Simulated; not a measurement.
# C₄H₁₀O₅: geometry at several levels, part 2 of 4

The task, for C₄H₁₀O₅: geometry at several levels.

Gaussian bases. Earlier steps stand in the parts before.

### 3 Relaxation, HF/STO-3G

File input.yaml:

```yaml
crystal:
  periodic: [false, false, false]
  atoms:
    - { symbol: O, position_ang: [-1.71400139, 0.37960319, 0.93504898] }
    - { symbol: O, position_ang: [-0.000348, -2.0353706, 1.12206335] }
    - { symbol: C, position_ang: [-0.08206064, -1.13285325, 1.94906613] }
    - { symbol: C, position_ang: [1.01368499, -0.07539216, 1.95537728] }
    - { symbol: O, position_ang: [1.69332929, -0.16143578, 0.71305046] }
    - { symbol: O, position_ang: [-1.1695601, -0.62937195, -1.72465277] }
    - { symbol: C, position_ang: [-0.56306405, 0.12127909, -2.46422483] }
    - { symbol: C, position_ang: [0.21687623, 1.34878219, -2.03232096] }
    - { symbol: O, position_ang: [0.25558436, 1.60033937, -0.66175476] }
    - { symbol: H, position_ang: [-1.15415053, 0.99574155, 0.39846182] }
    - { symbol: H, position_ang: [-1.89131722, -0.2983342, 0.24997127] }
    - { symbol: H, position_ang: [-0.82190322, -1.14077173, 2.78733087] }
    - { symbol: H, position_ang: [0.59991005, 0.93987793, 2.11923905] }
    - { symbol: H, position_ang: [1.70026803, -0.30145622, 2.80969797] }
    - { symbol: H, position_ang: [1.37975702, -1.05842502, 0.39288107] }
    - { symbol: H, position_ang: [-0.54120478, -0.05391994, -3.58513411] }
    - { symbol: H, position_ang: [1.23309637, 1.26199744, -2.49987763] }
    - { symbol: H, position_ang: [-0.25506378, 2.21407641, -2.55979577] }
    - { symbol: H, position_ang: [0.88614738, 0.94270369, -0.23219743] }
basis:
  gaussian: { orbitals: STO-3G }
hamiltonian:
  xc: hf
relax:
  f_tol: 0.004
  max_steps: 150
```

Command:

```console
> dft run input.yaml --threads 4 --pin off --max-ram 10240MiB --backend cpu --events-out ev --progress --plain --runs-dir out
```

Log:

```text
Warning: RAYON_NUM_THREADS=4 ignored (pool sized by the plan → 4); use --threads N
The last accepted step is kept in <dir> (removed where the run ends without a failure and the disk answers)
Engine: dft, aarch64-unknown-linux-gnu
Functional definition: HF
  exchange = exact_x
  correlation = 0
863 factors; integrals over basis functions are off by at most 1.5e-5 eV
mean field evaluation 1: about -14262.4913 eV, gradient 5.4e1 eV
mean field evaluation 2: about -14262.8774 eV, gradient 5.4e1 eV
mean field evaluation 4: about -14272.7670 eV, gradient 4.4e0 eV
mean field evaluation 8: about -14272.8995 eV, gradient 2.7e-1 eV
mean field -14272.89980631 eV, -524.5193933630 hartree, gradient 2.5e-5 eV, S^2 0.000000; 0 other end points of the search recorded, 0 dependent functions left out
[... from here on, the SCF cycles and remarks between the steps are left out, and one step in 2 is shown ...]
relax step   1: F+E_penalty+E_count = -14272.89980631 eV  Δ(F+E_penalty+E_count) = +0.000e0 eV  max|allowed force component| = 2.190e0 eV/Å  Δτ_max = 0.0000 Å  (31 SCF iters, accepted)
relax step   2: F+E_penalty+E_count = -14273.01005563 eV  Δ(F+E_penalty+E_count) = -1.102e-1 eV  max|allowed force component| = 2.125e0 eV/Å  Δτ_max = 0.1949 Å  (38 SCF iters, accepted)
relax step   4: F+E_penalty+E_count = -14273.14751089 eV  Δ(F+E_penalty+E_count) = -2.409e-2 eV  max|allowed force component| = 8.492e-1 eV/Å  Δτ_max = 0.0359 Å  (30 SCF iters, accepted)
relax step   6: F+E_penalty+E_count = -14273.17197539 eV  Δ(F+E_penalty+E_count) = -2.446e-2 eV  max|allowed force component| = 3.524e-1 eV/Å  Δτ_max = 0.0519 Å  (33 SCF iters, accepted)
relax step   8: F+E_penalty+E_count = -14273.14925250 eV  Δ(F+E_penalty+E_count) = +3.238e-2 eV  max|allowed force component| = 9.033e-1 eV/Å  Δτ_max = 0.1500 Å  (37 SCF iters, rejected (line search))
relax step  10: F+E_penalty+E_count = -14273.18612960 eV  Δ(F+E_penalty+E_count) = +1.052e-3 eV  max|allowed force component| = 2.706e-1 eV/Å  Δτ_max = 0.0736 Å  (31 SCF iters, rejected (line search))
relax step  12: F+E_penalty+E_count = -14273.19119829 eV  Δ(F+E_penalty+E_count) = -1.885e-3 eV  max|allowed force component| = 1.799e-2 eV/Å  Δτ_max = 0.0359 Å  (32 SCF iters, accepted)
relax step  14: F+E_penalty+E_count = -14273.19641057 eV  Δ(F+E_penalty+E_count) = -2.797e-3 eV  max|allowed force component| = 8.269e-2 eV/Å  Δτ_max = 0.0814 Å  (31 SCF iters, accepted)
relax step  16: F+E_penalty+E_count = -14273.19930259 eV  Δ(F+E_penalty+E_count) = -2.493e-3 eV  max|allowed force component| = 2.148e-1 eV/Å  Δτ_max = 0.0194 Å  (32 SCF iters, accepted)
relax step  18: F+E_penalty+E_count = -14273.20469505 eV  Δ(F+E_penalty+E_count) = -2.012e-3 eV  max|allowed force component| = 3.766e-1 eV/Å  Δτ_max = 0.1465 Å  (37 SCF iters, accepted)
relax step  20: F+E_penalty+E_count = -14273.20975930 eV  Δ(F+E_penalty+E_count) = -2.964e-3 eV  max|allowed force component| = 1.130e-1 eV/Å  Δτ_max = 0.0911 Å  (29 SCF iters, accepted)
relax step  22: F+E_penalty+E_count = -14273.21356584 eV  Δ(F+E_penalty+E_count) = -1.706e-3 eV  max|allowed force component| = 1.196e-1 eV/Å  Δτ_max = 0.0971 Å  (30 SCF iters, accepted)
relax step  24: F+E_penalty+E_count = -14273.21380384 eV  Δ(F+E_penalty+E_count) = +1.012e-3 eV  max|allowed force component| = 3.930e-1 eV/Å  Δτ_max = 0.1515 Å  (39 SCF iters, rejected (line search))
relax step  26: F+E_penalty+E_count = -14273.21492494 eV  Δ(F+E_penalty+E_count) = +1.647e-3 eV  max|allowed force component| = 2.665e-1 eV/Å  Δτ_max = 0.0994 Å  (31 SCF iters, rejected (line search))
relax step  28: F+E_penalty+E_count = -14273.21875947 eV  Δ(F+E_penalty+E_count) = -8.202e-4 eV  max|allowed force component| = 8.625e-2 eV/Å  Δτ_max = 0.0487 Å  (30 SCF iters, accepted)
relax step  30: F+E_penalty+E_count = -14273.22040701 eV  Δ(F+E_penalty+E_count) = -6.655e-4 eV  max|allowed force component| = 2.017e-1 eV/Å  Δτ_max = 0.0688 Å  (30 SCF iters, accepted)
relax step  32: F+E_penalty+E_count = -14273.22128369 eV  Δ(F+E_penalty+E_count) = -1.363e-4 eV  max|allowed force component| = 1.426e-1 eV/Å  Δτ_max = 0.0300 Å  (32 SCF iters, accepted)
relax step  34: F+E_penalty+E_count = -14273.22228310 eV  Δ(F+E_penalty+E_count) = -1.095e-4 eV  max|allowed force component| = 2.612e-1 eV/Å  Δτ_max = 0.0951 Å  (32 SCF iters, accepted)
relax step  36: F+E_penalty+E_count = -14273.22391767 eV  Δ(F+E_penalty+E_count) = -5.053e-4 eV  max|allowed force component| = 5.750e-2 eV/Å  Δτ_max = 0.0592 Å  (30 SCF iters, accepted)
relax step  38: F+E_penalty+E_count = -14273.22514296 eV  Δ(F+E_penalty+E_count) = -2.866e-4 eV  max|allowed force component| = 7.481e-2 eV/Å  Δτ_max = 0.0579 Å  (31 SCF iters, accepted)
relax step  40: F+E_penalty+E_count = -14273.22601623 eV  Δ(F+E_penalty+E_count) = -3.420e-4 eV  max|allowed force component| = 1.090e-1 eV/Å  Δτ_max = 0.0334 Å  (30 SCF iters, accepted)
relax step  42: F+E_penalty+E_count = -14273.22643261 eV  Δ(F+E_penalty+E_count) = -1.150e-4 eV  max|allowed force component| = 1.565e-1 eV/Å  Δτ_max = 0.0520 Å  (31 SCF iters, accepted)
relax step  44: F+E_penalty+E_count = -14273.22678284 eV  Δ(F+E_penalty+E_count) = -9.506e-5 eV  max|allowed force component| = 3.201e-2 eV/Å  Δτ_max = 0.0150 Å  (31 SCF iters, accepted)
relax step  46: F+E_penalty+E_count = -14273.22743847 eV  Δ(F+E_penalty+E_count) = -2.900e-4 eV  max|allowed force component| = 1.166e-1 eV/Å  Δτ_max = 0.0608 Å  (31 SCF iters, accepted)
relax step  48: F+E_penalty+E_count = -14273.22808698 eV  Δ(F+E_penalty+E_count) = -6.193e-4 eV  max|allowed force component| = 1.104e-1 eV/Å  Δτ_max = 0.0321 Å  (29 SCF iters, accepted)
relax step  50: F+E_penalty+E_count = -14273.22871175 eV  Δ(F+E_penalty+E_count) = -5.498e-4 eV  max|allowed force component| = 9.305e-2 eV/Å  Δτ_max = 0.0592 Å  (31 SCF iters, accepted)
relax step  52: F+E_penalty+E_count = -14273.22924234 eV  Δ(F+E_penalty+E_count) = -5.306e-4 eV  max|allowed force component| = 4.648e-2 eV/Å  Δτ_max = 0.0438 Å  (31 SCF iters, accepted)
relax step  54: F+E_penalty+E_count = -14273.22196797 eV  Δ(F+E_penalty+E_count) = +7.274e-3 eV  max|allowed force component| = 4.540e-1 eV/Å  Δτ_max = 0.0491 Å  (32 SCF iters, rejected (line search))
relax step  56: F+E_penalty+E_count = -14273.23031403 eV  Δ(F+E_penalty+E_count) = -6.112e-4 eV  max|allowed force component| = 8.392e-2 eV/Å  Δτ_max = 0.0488 Å  (31 SCF iters, accepted)
relax step  58: F+E_penalty+E_count = -14273.23147319 eV  Δ(F+E_penalty+E_count) = -8.605e-4 eV  max|allowed force component| = 2.194e-1 eV/Å  Δτ_max = 0.0539 Å  (30 SCF iters, accepted)
relax step  60: F+E_penalty+E_count = -14273.21698164 eV  Δ(F+E_penalty+E_count) = +1.674e-2 eV  max|allowed force component| = 1.148e0 eV/Å  Δτ_max = 0.1949 Å  (35 SCF iters, rejected (line search))
relax step  62: F+E_penalty+E_count = -14273.23490568 eV  Δ(F+E_penalty+E_count) = -1.080e-4 eV  max|allowed force component| = 3.487e-1 eV/Å  Δτ_max = 0.0972 Å  (38 SCF iters, accepted)
relax step  64: F+E_penalty+E_count = -14273.23830793 eV  Δ(F+E_penalty+E_count) = -2.645e-3 eV  max|allowed force component| = 9.735e-2 eV/Å  Δτ_max = 0.0891 Å  (29 SCF iters, accepted)
relax step  66: F+E_penalty+E_count = -14273.02620736 eV  Δ(F+E_penalty+E_count) = +2.122e-1 eV  max|allowed force component| = 1.856e0 eV/Å  Δτ_max = 0.1592 Å  (37 SCF iters, rejected (line search))
relax step  68: F+E_penalty+E_count = -14273.23973864 eV  Δ(F+E_penalty+E_count) = +3.399e-3 eV  max|allowed force component| = 7.020e-1 eV/Å  Δτ_max = 0.0978 Å  (38 SCF iters, rejected (line search))
relax step  70: F+E_penalty+E_count = -14273.24411755 eV  Δ(F+E_penalty+E_count) = -9.801e-4 eV  max|allowed force component| = 1.625e-2 eV/Å  Δτ_max = 0.0208 Å  (31 SCF iters, accepted)
relax step  72: F+E_penalty+E_count = -14273.24507132 eV  Δ(F+E_penalty+E_count) = -4.161e-4 eV  max|allowed force component| = 3.422e-1 eV/Å  Δτ_max = 0.0656 Å  (31 SCF iters, accepted)
relax step  74: F+E_penalty+E_count = -14273.24783010 eV  Δ(F+E_penalty+E_count) = -1.394e-3 eV  max|allowed force component| = 2.634e-2 eV/Å  Δτ_max = 0.0520 Å  (32 SCF iters, accepted)
relax step  76: F+E_penalty+E_count = -14273.25150467 eV  Δ(F+E_penalty+E_count) = -1.602e-3 eV  max|allowed force component| = 1.522e-1 eV/Å  Δτ_max = 0.0450 Å  (32 SCF iters, accepted)
relax step  78: F+E_penalty+E_count = -14273.25810632 eV  Δ(F+E_penalty+E_count) = -5.901e-3 eV  max|allowed force component| = 1.932e-1 eV/Å  Δτ_max = 0.0256 Å  (32 SCF iters, accepted)
relax step  80: F+E_penalty+E_count = -14273.26780161 eV  Δ(F+E_penalty+E_count) = -7.131e-3 eV  max|allowed force component| = 3.316e-1 eV/Å  Δτ_max = 0.1955 Å  (38 SCF iters, accepted)
relax step  82: F+E_penalty+E_count = -14273.27193463 eV  Δ(F+E_penalty+E_count) = -2.088e-3 eV  max|allowed force component| = 4.038e-1 eV/Å  Δτ_max = 0.0696 Å  (31 SCF iters, accepted)
relax step  84: F+E_penalty+E_count = -14273.27923219 eV  Δ(F+E_penalty+E_count) = -8.065e-4 eV  max|allowed force component| = 5.650e-2 eV/Å  Δτ_max = 0.0221 Å  (31 SCF iters, accepted)
relax step  86: F+E_penalty+E_count = -14273.27964118 eV  Δ(F+E_penalty+E_count) = -9.556e-5 eV  max|allowed force component| = 2.863e-2 eV/Å  Δτ_max = 0.0101 Å  (31 SCF iters, accepted)
relax step  88: F+E_penalty+E_count = -14273.27988099 eV  Δ(F+E_penalty+E_count) = -5.528e-5 eV  max|allowed force component| = 7.311e-3 eV/Å  Δτ_max = 0.0140 Å  (31 SCF iters, accepted)
relax step  90: F+E_penalty+E_count = -14273.27993907 eV  Δ(F+E_penalty+E_count) = -3.030e-5 eV  max|allowed force component| = 1.919e-2 eV/Å  Δτ_max = 0.0140 Å  (31 SCF iters, accepted)
relax step  92: F+E_penalty+E_count = -14273.28004409 eV  Δ(F+E_penalty+E_count) = -5.580e-5 eV  max|allowed force component| = 1.725e-2 eV/Å  Δτ_max = 0.0142 Å  (31 SCF iters, accepted)
relax step  94: F+E_penalty+E_count = -14273.28007085 eV  Δ(F+E_penalty+E_count) = -2.676e-5 eV  max|allowed force component| = 5.874e-3 eV/Å  Δτ_max = 0.0106 Å  (31 SCF iters, accepted)
relax step  96: F+E_penalty+E_count = -14273.28007637 eV  Δ(F+E_penalty+E_count) = -1.644e-6 eV  max|allowed force component| = 6.921e-3 eV/Å  Δτ_max = 0.0025 Å  (32 SCF iters, accepted)
relax step  98: F+E_penalty+E_count = -14273.28007679 eV  Δ(F+E_penalty+E_count) = -4.196e-7 eV  max|allowed force component| = 7.360e-3 eV/Å  Δτ_max = 0.0006 Å  (32 SCF iters, accepted)
relax step  99: F+E_penalty+E_count = -14273.28007894 eV  Δ(F+E_penalty+E_count) = -2.146e-6 eV  max|allowed force component| = 9.581e-4 eV/Å  Δτ_max = 0.0009 Å  (31 SCF iters, accepted)
[... 1 line left out ...]
mean field -14273.28007894 eV, -524.5333681242 hartree, gradient 2.3e-5 eV, S^2 0.000000; 1 other end points of the search recorded, 0 dependent functions left out
[... 2 lines left out ...]
Total energy: -14273.28007894 eV, -524.5333681242 hartree
Atom 0 at    -1.958824     1.177778     0.931247 Å, force     0.000157    -0.000331    -0.000016 eV/Å
Atom 1 at     0.816255    -2.586036     1.295517 Å, force     0.000243    -0.000800    -0.000355 eV/Å
Atom 2 at     0.416761    -1.771313     2.107901 Å, force    -0.000421     0.000958    -0.000039 eV/Å
Atom 3 at     0.596585    -0.259171     1.848288 Å, force     0.000608    -0.000198    -0.000464 eV/Å
Atom 4 at     1.358198    -0.065837     0.645402 Å, force     0.000116     0.000165     0.000497 eV/Å
Atom 5 at     0.183394    -1.109715    -1.681384 Å, force    -0.000087    -0.000076     0.000048 eV/Å
Atom 6 at     0.020085    -0.225833    -2.502666 Å, force     0.000856    -0.000166    -0.000047 eV/Å
Atom 7 at     0.098020     1.290258    -2.173345 Å, force    -0.000781    -0.000124    -0.000193 eV/Å
Atom 8 at     0.006473     1.593368    -0.785645 Å, force    -0.000177     0.000296     0.000459 eV/Å
Atom 9 at    -1.365616     1.392631     0.165853 Å, force    -0.000008     0.000128    -0.000004 eV/Å
Atom 10 at    -2.118846     2.079250     1.300447 Å, force     0.000100     0.000194    -0.000014 eV/Å
Atom 11 at    -0.092099    -2.050615     3.044377 Å, force     0.000046    -0.000338     0.000335 eV/Å
Atom 12 at    -0.393776     0.216556     1.759754 Å, force    -0.000635     0.000335    -0.000139 eV/Å
Atom 13 at     1.126755     0.196293     2.691558 Å, force     0.000070     0.000089     0.000365 eV/Å
Atom 14 at     1.334632    -0.954213     0.209259 Å, force    -0.000157    -0.000194    -0.000194 eV/Å
Atom 15 at    -0.182760    -0.448712    -3.565068 Å, force    -0.000037     0.000087    -0.000001 eV/Å
Atom 16 at     1.029711     1.673141    -2.615360 Å, force     0.000170    -0.000300    -0.000318 eV/Å
Atom 17 at    -0.726977     1.790061    -2.691376 Å, force    -0.000046     0.000291     0.000226 eV/Å
Atom 18 at     0.638010     0.979177    -0.312528 Å, force    -0.000016    -0.000016    -0.000148 eV/Å
Dipole moment:     0.153371     0.209203    -0.098195 e Å
```

It took 2 min on 4 threads of Arm Neoverse N1, shared host; peak memory 0.14 GiB.

The steps of the relaxation:

```
step  energy from step 1 (eV)  largest force component (eV/Å)
   1                   0.0000                          2.1901
   2                  -0.1102                          2.1255
   3                  -0.2236                          1.3095
   4                  -0.2477                          0.8492
   5                  -0.2333                          1.0788
   6                  -0.2722                          0.3524
   7                  -0.2818                          0.1673
   8                  -0.2494                          0.9033
   9                  -0.2874                          0.0816
  10                  -0.2863                          0.2706
  11                  -0.2895                          0.0318
  12                  -0.2914                          0.0180
  13                  -0.2938                          0.0457
  14                  -0.2966                          0.0827
  15                  -0.2970                          0.2956
  16                  -0.2995                          0.2148
  17                  -0.3029                          0.0874
  18                  -0.3049                          0.3766
  19                  -0.3070                          0.3056
  20                  -0.3100                          0.1130
  21                  -0.3121                          0.1395
  22                  -0.3138                          0.1196
  23                  -0.3150                          0.1425
  24                  -0.3140                          0.3930
  25                  -0.3168                          0.0889
  26                  -0.3151                          0.2665
  27                  -0.3181                          0.0692
  28                  -0.3190                          0.0862
  29                  -0.3199                          0.1412
  30                  -0.3206                          0.2017
  31                  -0.3213                          0.1278
  32                  -0.3215                          0.1426
  33                  -0.3224                          0.0751
  34                  -0.3225                          0.2612
  35                  -0.3236                          0.1897
  36                  -0.3241                          0.0575
  37                  -0.3251                          0.0407
  38                  -0.3253                          0.0748
  39                  -0.3259                          0.1291
  40                  -0.3262                          0.1090
  41                  -0.3265                          0.0815
  42                  -0.3266                          0.1565
  43                  -0.3269                          0.1327
  44                  -0.3270                          0.0320
  45                  -0.3273                          0.0334
  46                  -0.3276                          0.1166
  47                  -0.3277                          0.2343
  48                  -0.3283                          0.1104
  49                  -0.3284                          0.0471
  50                  -0.3289                          0.0930
  51                  -0.3277                          0.4876
  52                  -0.3294                          0.0465
  53                  -0.3293                          0.3674
  54                  -0.3222                          0.4540
  55                  -0.3299                          0.0340
  56                  -0.3305                          0.0839
  57                  -0.3308                          0.2599
  58                  -0.3317                          0.2194
  59                  -0.3339                          0.0649
  60                  -0.3172                          1.1478
  61                  -0.3350                          0.0501
  62                  -0.3351                          0.3487
  63                  -0.3359                          0.3348
  64                  -0.3385                          0.0974
  65                  -0.3386                          0.2976
  66                  -0.1264                          1.8559
  67                  -0.3433                          0.0756
  68                  -0.3399                          0.7020
  69                  -0.3432                          0.1180
  70                  -0.3443                          0.0163
  71                  -0.3448                          0.1303
  72                  -0.3453                          0.3422
  73                  -0.3466                          0.1461
  74                  -0.3480                          0.0263
  75                  -0.3501                          0.1327
  76                  -0.3517                          0.1522
  77                  -0.3524                          0.4440
  78                  -0.3583                          0.1932
  79                  -0.3609                          0.1175
  80                  -0.3680                          0.3316
  81                  -0.3700                          0.4244
  82                  -0.3721                          0.4038
  83                  -0.3786                          0.0507
  84                  -0.3794                          0.0565
  85                  -0.3797                          0.0451
  86                  -0.3798                          0.0286
  87                  -0.3800                          0.0115
  88                  -0.3801                          0.0073
  89                  -0.3801                          0.0143
  90                  -0.3801                          0.0192
  91                  -0.3802                          0.0108
  92                  -0.3802                          0.0172
  93                  -0.3802                          0.0507
  94                  -0.3803                          0.0059
  95                  -0.3803                          0.0041
  96                  -0.3803                          0.0069
  97                  -0.3803                          0.0034
  98                  -0.3803                          0.0074
  99                  -0.3803                          0.0010
```

Step 1 is the start. Steps 5, 8, 10, 24, 26, 51, 53, 54 and more were tried and not accepted.

Before: Bond lengths (14 of 16 bonds, heavy atoms first): O2–C3 1.227 Å, C3–C4 1.523 Å, C4–O5 1.419 Å, O6–C7 1.216 Å, C7–C8 1.517 Å, C8–O9 1.394 Å, O1–H10 0.990 Å, O1–H11 0.980 Å, C3–H12 1.118 Å, C4–H13 1.109 Å, C4–H14 1.119 Å, O5–H15 1.003 Å, C7–H16 1.135 Å, C8–H17 1.122 Å. Angles (14 of 21 angles, heavy atoms first): O2–C3–C4 117.8°, C3–C4–O5 107.4°, O6–C7–C8 125.6°, C7–C8–O9 116.1°, O2–C3–H12 123.0°, C4–C3–H12 118.6°, C3–C4–H13 111.6°, C3–C4–H14 107.7°, O5–C4–H13 111.3°, O5–C4–H14 111.2°, C4–O5–H15 100.6°, O6–C7–H16 121.0°, C8–C7–H16 113.3°, C7–C8–H17 106.5°.

After: Bond lengths (14 of 16 bonds, heavy atoms first): O2–C3 1.218 Å, C3–C4 1.545 Å, C4–O5 1.437 Å, O6–C7 1.218 Å, C7–C8 1.553 Å, C8–O9 1.423 Å, O1–H10 0.992 Å, O1–H11 0.987 Å, C3–H12 1.102 Å, C4–H13 1.102 Å, C4–H14 1.095 Å, O5–H15 0.990 Å, C7–H16 1.104 Å, C8–H17 1.100 Å. Angles (14 of 21 angles, heavy atoms first): O2–C3–C4 120.3°, C3–C4–O5 109.5°, O6–C7–C8 124.0°, C7–C8–O9 114.3°, O2–C3–H12 123.3°, C4–C3–H12 116.4°, C3–C4–H13 109.4°, C3–C4–H14 109.5°, O5–C4–H13 110.5°, O5–C4–H14 109.4°, C4–O5–H15 103.6°, O6–C7–H16 121.8°, C8–C7–H16 114.2°, C7–C8–H17 107.3°.

(Continued in part 3 of 4.)
